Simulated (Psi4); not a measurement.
# One shape, several levels: Si2H5OF (SMILES O[SiH](F)[SiH3])

Aim: a comparison of 4 runs (B3LYP/6-31G*, BHLYP/6-31G*, CAM-B3LYP/6-31G*, M06-2X/6-31G*) of Si2H5OF. 

The calculation is run with Psi4 1.11.

3 further runs of the same task are left out: 3 that didn't finish.

**1. Starting point**

The species is Si2H5OF (9 atoms), meant as a singlet with charge 0. SMILES: `O[SiH](F)[SiH3]`. The Si4–H9 distance was set to 1.709 Å, away from the relaxed value.

Bond lengths: O1–Si2 1.636 Å, Si2–F3 1.603 Å, Si2–Si4 2.339 Å, O1–H5 0.959 Å, Si2–H6 1.488 Å, Si4–H7 1.487 Å, Si4–H8 1.487 Å. Angles: O1–Si2–F3 110.2°, O1–Si2–Si4 106.9°, F3–Si2–Si4 109.3°, O1–Si2–H6 110.6°, F3–Si2–H6 105.0°, Si4–Si2–H6 114.9°, Si2–O1–H5 118.9°, Si2–Si4–H7 109.6°, Si2–Si4–H8 109.5°, H7–Si4–H8 108.8°. A long bond or contact: Si4–H9 1.709 Å.

**2. Energy and gradient at B3LYP/6-31G(d) (spherical functions) (run 1)**

fh5osi2.xyz

```xyz
9
FH5OSi2
O     -0.505408    -0.768958     1.658927
Si    -0.944408    -0.318758     0.148527
F     -1.888508     0.975642     0.210227
Si     1.022092     0.212942    -1.000873
H     -1.163408    -1.163758     2.233827
H     -1.777508    -1.373558    -0.489773
H      0.685792     0.702442    -2.364373
H      1.868792    -1.003358    -1.123073
H      1.887800     1.425600    -0.163800
```

fh5osi2.py

```python
import psi4

psi4.set_memory(2200000000)
psi4.set_num_threads(1)
psi4.set_output_file('psi4.out', False)

with open('fh5osi2.xyz') as f:
    atoms = ''.join(f.readlines()[2:])
molecule = psi4.geometry('0 1\n' + atoms + 'symmetry c1')

psi4.set_options({
    'basis': '6-31G*',
    'puream': True,
    'e_convergence': 1e-09,
    'd_convergence': 1e-08,
    'scf_type': 'pk',
    'dft_radial_points': 99,
    'dft_spherical_points': 590,
})

e, wfn = psi4.gradient("b3lyp", molecule=molecule, return_wfn=True)
psi4.oeprop(wfn, "MAYER_INDICES", "MULLIKEN_CHARGES", "LOWDIN_CHARGES", title="B3LYP")
print('gradient / Eh bohr^-1')
print(e.np.round(6))
print(f'energy = {wfn.energy():.10f} Eh')
for k, v in sorted(psi4.core.scalar_variables().items()):
    print(f'{k:45s} {v:18.10f}')
```

Started as:

```bash
$ python fh5osi2.py
```

psi4.out:

```text
[...]
  Running in c1 symmetry.
[...]
  Nuclear repulsion =  226.960616980602964
[...]
  Multiplicity = 1
[...]
  Nalpha       = 25
  Nbeta        = 25
[...]
    Number of basis functions: 74
[...]
   @RKS iter   1:  -756.92957636421750   -4.65728e-01   9.71419e-03 ADIIS/DIIS
[...]
   @RKS iter  11:  -757.13214614915523   -2.27374e-13   3.21314e-09 DIIS
[...]
    Orbital Energies [Eh]
    ---------------------
    Doubly Occupied:
       1A    -66.173991     2A    -66.119912     3A    -24.678965
       4A    -19.157622     5A     -5.326913     6A     -5.284237
       7A     -3.687031     8A     -3.685235     9A     -3.683588
      10A     -3.642148    11A     -3.641697    12A     -3.641394
      13A     -1.176492    14A     -1.019507    15A     -0.590127
      16A     -0.529643    17A     -0.504813    18A     -0.448327
      19A     -0.433891    20A     -0.406605    21A     -0.364107
      22A     -0.356716    23A     -0.340610    24A     -0.335685
      25A     -0.292927
[...]
  @RKS Final Energy:  -757.13214614915523
   => Energetics <=
    Nuclear Repulsion Energy =            226.9606169806029641
    One-Electron Energy =               -1500.9228701321610515
    Two-Electron Energy =                 567.5508547950457796
    DFT Exchange-Correlation Energy =     -50.7207477926428538
    Empirical Dispersion Energy =           0.0000000000000000
    VV10 Nonlocal Energy =                  0.0000000000000000
    Total Energy =                       -757.1321461491552327
[...]
 Multipole Moments:
 ------------------------------------------------------------------------------------
     Multipole            Electronic (a.u.)      Nuclear  (a.u.)        Total (a.u.)
 ------------------------------------------------------------------------------------
 L = 1.  Multiply by 2.5417464519 to convert [e a0] to [Debye]
 Dipole X            :         -5.0549336            4.7796756           -0.2752580
 Dipole Y            :          1.6676710           -2.3238545           -0.6561835
 Dipole Z            :          2.3040304           -2.1849400            0.1190904
 Magnitude           :                                                    0.7214751
[...]
  -Total Gradient:
     Atom            X                  Y                   Z
    ------   -----------------  -----------------  -----------------
       1       -0.010366792095     0.000659585127    -0.006456893418
       2       -0.003039810243     0.003174834313     0.009261385697
       3        0.007529546724    -0.010046135821    -0.000131239180
       4       -0.021370613742    -0.031322809281    -0.023622141474
       5        0.006198754206     0.003496088001    -0.005190214095
       6       -0.000334340719     0.001411104732     0.001555408263
       7       -0.001273948862    -0.001044465843     0.000166831504
       8       -0.001501019860    -0.000742867347     0.000043169790
       9        0.024180522115     0.034452666853     0.024361360350
[...]
  Mulliken Charges: (a.u.)
   Center  Symbol    Alpha    Beta     Spin     Total
       1     O     4.35127  4.35127  0.00000 -0.70254
       2    SI     6.56794  6.56794  0.00000  0.86411
       3     F     4.69375  4.69375  0.00000 -0.38750
       4    SI     6.95875  6.95875  0.00000  0.08249
       5     H     0.28251  0.28251  0.00000  0.43498
       6     H     0.56045  0.56045  0.00000 -0.12089
       7     H     0.52552  0.52552  0.00000 -0.05104
       8     H     0.52590  0.52590  0.00000 -0.05180
       9     H     0.53391  0.53391  0.00000 -0.06781
   Total alpha = 25.00000, Total beta = 25.00000, Total charge = -0.00000
[...]
```

On the terminal:

```text
gradient / Eh bohr^-1
[[-1.0367e-02  6.6000e-04 -6.4570e-03]
 [-3.0400e-03  3.1750e-03  9.2610e-03]
 [ 7.5300e-03 -1.0046e-02 -1.3100e-04]
 [-2.1371e-02 -3.1323e-02 -2.3622e-02]
 [ 6.1990e-03  3.4960e-03 -5.1900e-03]
 [-3.3400e-04  1.4110e-03  1.5550e-03]
 [-1.2740e-03 -1.0440e-03  1.6700e-04]
 [-1.5010e-03 -7.4300e-04  4.3000e-05]
 [ 2.4181e-02  3.4453e-02  2.4361e-02]]
energy = -757.1321461492 Eh
CURRENT ENERGY                                   -757.1321461492
CURRENT REFERENCE ENERGY                         -757.1321461492
DD SOLVATION ENERGY                                 0.0000000000
DFT FUNCTIONAL TOTAL ENERGY                      -757.1321461492
DFT TOTAL ENERGY                                 -757.1321461492
DFT VV10 ENERGY                                     0.0000000000
DFT XC ENERGY                                     -50.7207477926
GRID ELECTRONS ALPHA                               24.9999992768
GRID ELECTRONS BETA                                24.9999992768
GRID ELECTRONS TOTAL                               49.9999985535
NUCLEAR REPULSION ENERGY                          226.9606169806
ONE-ELECTRON ENERGY                             -1500.9228701322
PCM POLARIZATION ENERGY                             0.0000000000
PE ENERGY                                           0.0000000000
SCF ITERATION ENERGY                             -757.1321461492
SCF ITERATIONS                                     11.0000000000
SCF TOTAL ENERGY                                 -757.1321461492
TWO-ELECTRON ENERGY                               567.5508547950
XC GRID RADIAL POINTS                              99.0000000000
XC GRID SPHERICAL POINTS                          590.0000000000
XC GRID TOTAL POINTS                           499767.0000000000
```

It took 29 s on 1 thread of Intel Xeon Platinum 8259CL at 2.50GHz (Skylake/Cascade Lake), shared host; peak memory 1.1 GiB.

**3. A single-point energy at BHLYP/6-31G(d) (spherical functions) (run 2)**

fh5osi2.xyz is that of step 2.

fh5osi2.py

```python
import psi4

psi4.set_memory('2200 MB')
psi4.set_num_threads(1)
psi4.set_output_file('fh5osi2.out', False)

with open('fh5osi2.xyz') as f:
    atoms = ''.join(f.readlines()[2:])
molecule = psi4.geometry('0 1\n' + atoms + 'symmetry c1')

psi4.set_options({
    'basis': '6-31G*',
    'puream': True,
    'e_convergence': 1e-09,
    'd_convergence': 1e-08,
    'scf_type': 'pk',
    'dft_radial_points': 99,
    'dft_spherical_points': 590,
})

e, wfn = psi4.energy("BHHLYP", molecule=molecule, return_wfn=True)
print(f'total energy {e:.8f} hartree = {e * 27.211386:.5f} eV')
```

Started as:

```bash
$ python fh5osi2.py
```

fh5osi2.out:

```text
[...]
  Running in c1 symmetry.
[...]
  Nuclear repulsion =  226.960616980602964
[...]
  Multiplicity = 1
[...]
  Nalpha       = 25
  Nbeta        = 25
[...]
    Number of basis functions: 74
[...]
   @RKS iter   1:  -756.87580638264899   -7.03369e-01   8.19276e-03 DIIS/ADIIS
[...]
   @RKS iter  11:  -757.01939310386945   -4.54747e-13   2.01910e-09 DIIS
[...]
    Orbital Energies [Eh]
    ---------------------
    Doubly Occupied:
       1A    -67.197920     2A    -67.141315     3A    -25.296934
       4A    -19.705960     5A     -5.658915     6A     -5.614047
       7A     -3.923774     8A     -3.922205     9A     -3.920763
      10A     -3.876481    11A     -3.876391    12A     -3.876064
      13A     -1.335027    14A     -1.154413    15A     -0.673609
      16A     -0.604930    17A     -0.590678    18A     -0.534105
      19A     -0.524011    20A     -0.488715    21A     -0.437209
      22A     -0.417268    23A     -0.411259    24A     -0.389107
      25A     -0.344141
[...]
  @RKS Final Energy:  -757.01939310386945
   => Energetics <=
    Nuclear Repulsion Energy =            226.9606169806029641
    One-Electron Energy =               -1500.9330124759489991
    Two-Electron Energy =                 549.3157287604419707
    DFT Exchange-Correlation Energy =     -32.3627263689653901
    Empirical Dispersion Energy =           0.0000000000000000
    VV10 Nonlocal Energy =                  0.0000000000000000
    Total Energy =                       -757.0193931038694473
[...]
 Multipole Moments:
 ------------------------------------------------------------------------------------
     Multipole            Electronic (a.u.)      Nuclear  (a.u.)        Total (a.u.)
 ------------------------------------------------------------------------------------
 L = 1.  Multiply by 2.5417464519 to convert [e a0] to [Debye]
 Dipole X            :         -5.0496706            4.7796756           -0.2699950
 Dipole Y            :          1.6250333           -2.3238545           -0.6988212
 Dipole Z            :          2.2631961           -2.1849400            0.0782562
 Magnitude           :                                                    0.7532413
[...]
```

Standard output:

```text
total energy -757.01939310 hartree = -20599.54692 eV
```

It took 17 s on 1 thread of Intel Xeon Platinum 8259CL at 2.50GHz (Skylake/Cascade Lake), shared host; peak memory 1.1 GiB.

Run 3 isn't shown in full; the table further down has it.

**4. Energy and forces at M06-2X/6-31G(d) (spherical functions) (run 4)**

fh5osi2.py

```python
import psi4

psi4.set_memory(2200000000)
psi4.set_num_threads(1)
psi4.core.set_output_file('run.log', False)

mol = psi4.geometry("""
0 1
O     -0.505408    -0.768958     1.658927
Si    -0.944408    -0.318758     0.148527
F     -1.888508     0.975642     0.210227
Si     1.022092     0.212942    -1.000873
H     -1.163408    -1.163758     2.233827
H     -1.777508    -1.373558    -0.489773
H      0.685792     0.702442    -2.364373
H      1.868792    -1.003358    -1.123073
H      1.887800     1.425600    -0.163800
symmetry c1
no_reorient
no_com
""")

psi4.set_options({
    'basis': '6-31G*',
    'puream': True,
    'e_convergence': 1e-09,
    'd_convergence': 1e-08,
    'scf_type': 'pk',
    'dft_radial_points': 99,
    'dft_spherical_points': 590,
})

result, w = psi4.gradient('m06-2x', molecule=mol, return_wfn=True)
psi4.oeprop(w, 'LOWDIN_CHARGES', 'WIBERG_LOWDIN_INDICES', 'MAYER_INDICES')
print('gradient / Eh bohr^-1')
print(result.np.round(6))
print(f'energy = {w.energy():.10f} Eh')
```

Started as:

```bash
$ python fh5osi2.py
```

run.log, shortened:

```text
[...]
  Running in c1 symmetry.
[...]
  Nuclear repulsion =  226.960616980602964
[...]
  Multiplicity = 1
[...]
  Nalpha       = 25
  Nbeta        = 25
[...]
    Number of basis functions: 74
[...]
   @RKS iter   1:  -756.84429922984737   -6.60738e-01   7.55357e-03 ADIIS/DIIS
[...]
   @RKS iter  11:  -756.97074348501849   -1.13687e-13   2.95481e-09 DIIS
[...]
  @RKS Final Energy:  -756.97074348501849
   => Energetics <=
    Nuclear Repulsion Energy =            226.9606169806029641
    One-Electron Energy =               -1500.9345634286389668
    Two-Electron Energy =                 546.8680707495284423
    DFT Exchange-Correlation Energy =     -29.8648677865109349
    Empirical Dispersion Energy =           0.0000000000000000
    VV10 Nonlocal Energy =                  0.0000000000000000
    Total Energy =                       -756.9707434850184882
[...]
 Multipole Moments:
 ------------------------------------------------------------------------------------
     Multipole            Electronic (a.u.)      Nuclear  (a.u.)        Total (a.u.)
 ------------------------------------------------------------------------------------
 L = 1.  Multiply by 2.5417464519 to convert [e a0] to [Debye]
 Dipole X            :         34.5852165          -34.8669437           -0.2817272
 Dipole Y            :         -0.1785615           -0.5006678           -0.6792293
 Dipole Z            :         -2.4012392            2.5009070            0.0996678
 Magnitude           :                                                    0.7420622
[...]
  -Total Gradient:
     Atom            X                  Y                   Z
    ------   -----------------  -----------------  -----------------
       1       -0.007834192445    -0.000149244815    -0.003055787105
       2       -0.002640110643     0.001553723888     0.008456631409
       3        0.003760911545    -0.005570650026    -0.000235356336
       4       -0.020827007362    -0.032042493356    -0.024625827722
       5        0.005033584601     0.002744065503    -0.004303691988
       6       -0.001937024787    -0.000652080333     0.000098239987
       7       -0.001538152438    -0.000414052174    -0.001669542425
       8       -0.000125157705    -0.002198599712    -0.000376617037
       9        0.025967466443     0.036682397747     0.025620739606
[...]
```

Standard output:

```text
gradient / Eh bohr^-1
[[-7.8340e-03 -1.4900e-04 -3.0560e-03]
 [-2.6400e-03  1.5540e-03  8.4570e-03]
 [ 3.7610e-03 -5.5710e-03 -2.3500e-04]
 [-2.0827e-02 -3.2042e-02 -2.4626e-02]
 [ 5.0340e-03  2.7440e-03 -4.3040e-03]
 [-1.9370e-03 -6.5200e-04  9.8000e-05]
 [-1.5380e-03 -4.1400e-04 -1.6700e-03]
 [-1.2500e-04 -2.1990e-03 -3.7700e-04]
 [ 2.5967e-02  3.6682e-02  2.5621e-02]]
energy = -756.9707434850 Eh
```

It took 54 s on 1 thread of Intel Xeon Platinum 8259CL at 2.50GHz (Skylake/Cascade Lake), shared host; peak memory 1.3 GiB.

**5. Overview of the runs**

```
run                                   level      task  energy (Eh)  dipole moment (D)  HOMO energy (eV)  LUMO energy (eV)  wall time
  1      B3LYP/6-31G* (spherical functions)  gradient  -757.132146               1.83             -7.97             -0.18       29 s
  2      BHLYP/6-31G* (spherical functions)    energy  -757.019393               1.91             -9.36              0.91       17 s
  3  CAM-B3LYP/6-31G* (spherical functions)  gradient  -757.050308               1.86             -9.48              1.09       43 s
  4     M06-2X/6-31G* (spherical functions)  gradient  -756.970743               1.89             -9.29              0.82       54 s
```

**6. Results**

| quantity | value |
| --- | --- |
| run 4: total energy | -756.97074 Eh |
| run 4: dipole moment | 1.89 D |
| run 4: HOMO energy | -9.29 eV |
| run 4: LUMO energy | 0.82 eV |
| run 4: HOMO–LUMO gap | 10.11 eV |
| run 4: largest force on an atom | 2.660 eV/Å |

In words: The dipole moment (its size) runs from 1.83 D (B3LYP/6-31G*) to 1.91 D (BHLYP/6-31G*). The HOMO–LUMO gap runs from 7.79 eV (B3LYP/6-31G*) to 10.57 eV (CAM-B3LYP/6-31G*). Totals of different functionals can't be ranked against each other. All runs together took 2.4 min, the longest 54 s.
